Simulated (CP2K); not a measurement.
# MoCl2O2 (SMILES O=[Mo](=O)(Cl)Cl): BLYP-D3(BJ)/DZVP-MOLOPT-SR-GTH (core potential)

Aim: the vertical singlet–triplet gap of MoCl2O2 at BLYP-D3(BJ)/DZVP-MOLOPT-SR-GTH (core potential), from 2 runs. 

Program for the calculation: CP2K 2026.2.

3 further runs of the same task are left out: 1 that didn't finish, 2 set aside as unsound or not needed.

## (1) The structure to begin with

The species is MoCl2O2 (5 atoms), meant as a singlet with charge 0. SMILES: `O=[Mo](=O)(Cl)Cl`. The coordinates come from a PBE0-D4/def2-TZVP relaxation.

Bond lengths: O1–Mo2 1.663 Å, Mo2–O3 1.663 Å, Mo2–Cl4 2.242 Å, Mo2–Cl5 2.242 Å. Angles: O1–Mo2–O3 106.8°, O1–Mo2–Cl4 109.6°, O1–Mo2–Cl5 109.6°, O3–Mo2–Cl4 109.6°, O3–Mo2–Cl5 109.6°, Cl4–Mo2–Cl5 111.7°.

## (2) The energy at BLYP-D3(BJ)/DZVP-MOLOPT-SR-GTH (core potential)

The input, molecule.xyz:

```xyz
5

O      0.160790    -0.193810     1.710330
Mo     0.067390    -0.061640     0.055230
O      1.227030    -1.074450    -0.573270
Cl    -1.960190    -0.720580    -0.637400
Cl     0.504990     2.050480    -0.554890
```

The input, calc.inp:

```
&FORCE_EVAL
   METHOD Quickstep
   &DFT
      BASIS_SET_FILE_NAME BASIS_MOLOPT
      POTENTIAL_FILE_NAME GTH_POTENTIALS
      CHARGE 0
      MULTIPLICITY 1
      ! Quickstep
      &QS
         METHOD GPW
         EPS_DEFAULT 1.0E-10
      &END QS
      ! plane-wave cutoff in Ry
      &MGRID
         CUTOFF 400
         REL_CUTOFF 50
         NGRIDS 4
      &END MGRID
      ! no periodic images
      &POISSON
         PERIODIC NONE
         POISSON_SOLVER MULTIPOLE
      &END POISSON
      ! SCF settings
      &SCF
         SCF_GUESS ATOMIC
         EPS_SCF 1.0E-06
         MAX_SCF 30
         &OT ON
            MINIMIZER DIIS
            PRECONDITIONER FULL_SINGLE_INVERSE
         &END OT
         &OUTER_SCF
            EPS_SCF 1.0E-06
            MAX_SCF 10
         &END OUTER_SCF
      &END SCF
      &XC
         &XC_FUNCTIONAL BLYP
         &END XC_FUNCTIONAL
         &VDW_POTENTIAL
            POTENTIAL_TYPE PAIR_POTENTIAL
            &PAIR_POTENTIAL
               TYPE DFTD3(BJ)
               PARAMETER_FILE_NAME dftd3.dat
               REFERENCE_FUNCTIONAL BLYP
               R_CUTOFF 15
            &END PAIR_POTENTIAL
         &END VDW_POTENTIAL
      &END XC
      ! extra output
      &PRINT
         &MOMENTS
            PERIODIC F
            REFERENCE COM
            MAX_MOMENT 1
         &END MOMENTS
         &MO_CUBES
            NLUMO 1
            NHOMO -1
            WRITE_CUBE F
         &END MO_CUBES
         &HIRSHFELD OFF
         &END HIRSHFELD
      &END PRINT
   &END DFT
   &SUBSYS
      ! vacuum box
      &CELL
         ABC [angstrom] 10.2 10.1 9.3
         PERIODIC NONE
      &END CELL
      &TOPOLOGY
         COORD_FILE_NAME molecule.xyz
         COORD_FILE_FORMAT XYZ
         &CENTER_COORDINATES
         &END CENTER_COORDINATES
      &END TOPOLOGY
      &KIND O
         BASIS_SET DZVP-MOLOPT-SR-GTH-q6
         POTENTIAL GTH-BLYP-q6
      &END KIND
      &KIND Mo
         BASIS_SET DZVP-MOLOPT-SR-GTH-q14
         POTENTIAL GTH-BLYP-q14
      &END KIND
      &KIND Cl
         BASIS_SET DZVP-MOLOPT-SR-GTH-q7
         POTENTIAL GTH-BLYP-q7
      &END KIND
   &END SUBSYS
&END FORCE_EVAL

&GLOBAL
   PROJECT_NAME calc
   RUN_TYPE ENERGY
   PRINT_LEVEL MEDIUM
&END GLOBAL
```

The run is started by

```console
$ OMP_NUM_THREADS=1 cp2k.psmp -i calc.inp -o calc.out
```

Log:

```text
CP2K| version string:                                       CP2K version 2026.2
[...]
 GLOBAL| Method name                                                        CP2K
[...]
 GLOBAL| Run type                                                         ENERGY
[...]
 DFT| Spin restricted Kohn-Sham (RKS) calculation                            RKS
 DFT| Multiplicity                                                             1
[...]
 DFT| Charge                                                                   0
[...]
 FUNCTIONAL| BECKE88:
 FUNCTIONAL| LYP:
[...]
 QS| Method:                                                                 GPW
[...]
 QS| Density cutoff [a.u.]:                                                200.0
[...]
 QS| Relative density cutoff [a.u.]:                                        25.0
[...]
                             - Atoms:                                          5
[...]
                             - Spherical basis functions:                     78
[...]
 Number of electrons:                                                         40
[...]
     1 OT DIIS     0.80E-01    1.0     0.15493053      -127.0944464595 -1.27E+02
[...]
    18 OT DIIS     0.80E-01    1.1     0.00000080      -129.9296953115 -7.90E-11
  *** SCF run converged in    18 steps ***
[...]
  Overlap energy of the core charge distribution:               0.00000001083051
  Self energy of the core charge distribution:               -279.44961448475954
  Core Hamiltonian energy:                                     68.34904181958869
  Hartree energy:                                             101.60913362041757
  Exchange-correlation energy:                                -20.42274723691179
  Dispersion energy:                                           -0.01550904064700
  Total energy:                                              -129.92969531148157
[...]
                     Mulliken Population Analysis
 #  Atom  Element  Kind  Atomic population                           Net charge
       1     O        1          6.299503                             -0.299503
       2     Mo       2         13.128404                              0.871596
       3     O        1          6.300454                             -0.300454
       4     Cl       3          7.135953                             -0.135953
       5     Cl       3          7.135687                             -0.135687
 # Total charge                             40.000000                 -0.000000
[...]
  Dipole moment [Debye]
    X= -0.7816131E+00 Y=  0.7189036E+00 Z= -0.6133967E+00  Total=      1.2263755
[...]
 HOMO - LUMO gap [eV] :    3.841352
 ENERGY| Total FORCE_EVAL ( QS ) energy [hartree]           -129.929695311481566
[...]
```

Run time: 53 s. Hardware: 1 thread of Intel Xeon Platinum 8488C (Sapphire Rapids), shared host; peak memory 0.85 GiB.

## (3) The triplet at the same level

The input, calc.inp:

```
&GLOBAL
    PROJECT_NAME calc
    RUN_TYPE ENERGY
    PRINT_LEVEL MEDIUM
&END GLOBAL
&FORCE_EVAL
    METHOD QS
    &DFT
        BASIS_SET_FILE_NAME BASIS_MOLOPT
        POTENTIAL_FILE_NAME GTH_POTENTIALS
        CHARGE 0
        MULTIPLICITY 3
        UKS T
        &QS
            METHOD GPW
            EPS_DEFAULT 1.0E-10
        &END QS
        &MGRID
            CUTOFF 400
            REL_CUTOFF 50
            NGRIDS 4
        &END MGRID
        ! isolated system
        &POISSON
            PERIODIC NONE
            POISSON_SOLVER MULTIPOLE
        &END POISSON
        ! self-consistent field
        &SCF
            SCF_GUESS ATOMIC
            EPS_SCF 1.0E-06
            MAX_SCF 50
            &OT ON
                MINIMIZER CG
                PRECONDITIONER FULL_ALL
            &END OT
            &OUTER_SCF
                EPS_SCF 1.0E-06
                MAX_SCF 8
            &END OUTER_SCF
        &END SCF
        &XC
            &XC_FUNCTIONAL BLYP
            &END XC_FUNCTIONAL
            &VDW_POTENTIAL
                POTENTIAL_TYPE PAIR_POTENTIAL
                &PAIR_POTENTIAL
                    TYPE DFTD3(BJ)
                    PARAMETER_FILE_NAME dftd3.dat
                    REFERENCE_FUNCTIONAL BLYP
                    R_CUTOFF 15
                &END PAIR_POTENTIAL
            &END VDW_POTENTIAL
        &END XC
        &PRINT
            &MOMENTS
                PERIODIC F
                REFERENCE COM
                MAX_MOMENT 1
            &END MOMENTS
            &MO_CUBES
                NLUMO 5
                NHOMO -1
                WRITE_CUBE F
            &END MO_CUBES
            &HIRSHFELD OFF
            &END HIRSHFELD
        &END PRINT
    &END DFT
    &SUBSYS
        ! box in angstrom
        &CELL
            ABC [angstrom] 10.2 10.1 9.3
            PERIODIC NONE
        &END CELL
        &COORD
            O      5.627370     4.368175     5.823865
            Mo     5.533970     4.500345     4.168765
            O      6.693610     3.487535     3.540265
            Cl     3.506390     3.841405     3.476135
            Cl     5.971570     6.612465     3.558645
        &END COORD
        &KIND O
            BASIS_SET DZVP-MOLOPT-SR-GTH-q6
            POTENTIAL GTH-BLYP-q6
        &END KIND
        &KIND Mo
            BASIS_SET DZVP-MOLOPT-SR-GTH-q14
            POTENTIAL GTH-BLYP-q14
        &END KIND
        &KIND Cl
            BASIS_SET DZVP-MOLOPT-SR-GTH-q7
            POTENTIAL GTH-BLYP-q7
        &END KIND
    &END SUBSYS
&END FORCE_EVAL
```

The run is started by

```console
$ OMP_NUM_THREADS=1 cp2k.psmp -i calc.inp -o calc.out
```

Log:

```text
CP2K| version string:                                       CP2K version 2026.2
[...]
 GLOBAL| Method name                                                        CP2K
[...]
 GLOBAL| Run type                                                         ENERGY
[...]
 DFT| Spin unrestricted (spin-polarized) Kohn-Sham calculation               UKS
 DFT| Multiplicity                                                             3
[...]
 DFT| Charge                                                                   0
[...]
 FUNCTIONAL| BECKE88:
 FUNCTIONAL| LYP:
[...]
 QS| Method:                                                                 GPW
[...]
 QS| Density cutoff [a.u.]:                                                200.0
[...]
 QS| Relative density cutoff [a.u.]:                                        25.0
[...]
                             - Atoms:                                          5
[...]
                             - Spherical basis functions:                     78
[...]
 Number of electrons:                                                         21
[...]
     1 OT CG       0.15E+00    1.9     0.07678655      -127.0993205840 -1.27E+02
[...]
    25 OT CG       0.24E+00    2.1     0.00000079      -129.7923727225 -5.43E-10
  *** SCF run converged in    25 steps ***
[...]
  Overlap energy of the core charge distribution:               0.00000001083051
  Self energy of the core charge distribution:               -279.44961448475954
  Core Hamiltonian energy:                                     68.78217305336864
  Hartree energy:                                             101.36804247244230
  Exchange-correlation energy:                                -20.47746473377044
  Dispersion energy:                                           -0.01550904064700
  Total energy:                                              -129.79237272253556
[...]
                     Mulliken Population Analysis
 #  Atom  Element  Kind  Atomic population (alpha,beta) Net charge  Spin moment
       1     O        1         3.383784     2.887034    -0.270819     0.496750
       2     Mo       2         6.900081     6.280867     0.819052     0.619214
       3     O        1         3.383590     2.887687    -0.271276     0.495903
       4     Cl       3         3.666005     3.473000    -0.139005     0.193004
       5     Cl       3         3.666541     3.471412    -0.137953     0.195129
 # Total charge and spin       21.000000    19.000000    -0.000000     2.000000
[...]
  Dipole moment [Debye]
    X= -0.1855449E+00 Y=  0.1848634E+00 Z= -0.1318536E+00  Total=      0.2932350
[...]
 HOMO - LUMO gap [eV] :    0.082671
 ENERGY| Total FORCE_EVAL ( QS ) energy [hartree]           -129.792372722535561
[...]
```

Wall time 4.2 min (1 thread of Intel Xeon Platinum 8488C (Sapphire Rapids), shared host); peak memory 1.1 GiB.

## (4) Outcome

At BLYP-D3(BJ)/DZVP-MOLOPT-SR-GTH (core potential):

| quantity | value |
| --- | --- |
| singlet: total energy | -129.92970 Eh |
| singlet: dipole moment | 1.23 D |
| singlet: HOMO energy | -8.21 eV |
| singlet: LUMO energy | -4.37 eV |
| singlet: HOMO–LUMO gap | 3.84 eV |
| singlet: dispersion energy | -40.72 kJ/mol |
| triplet: total energy | -129.79237 Eh |
| triplet: dipole moment | 0.29 D |
| triplet: HOMO energy (highest over α and β) | -4.29 eV |
| triplet: dispersion energy | -40.72 kJ/mol |
| triplet: ⟨S²⟩ | 2.008 |
| vertical energy of the triplet above the singlet | 3.737 eV |

At this shape the triplet lies 3.74 eV (86 kcal/mol) above the singlet.
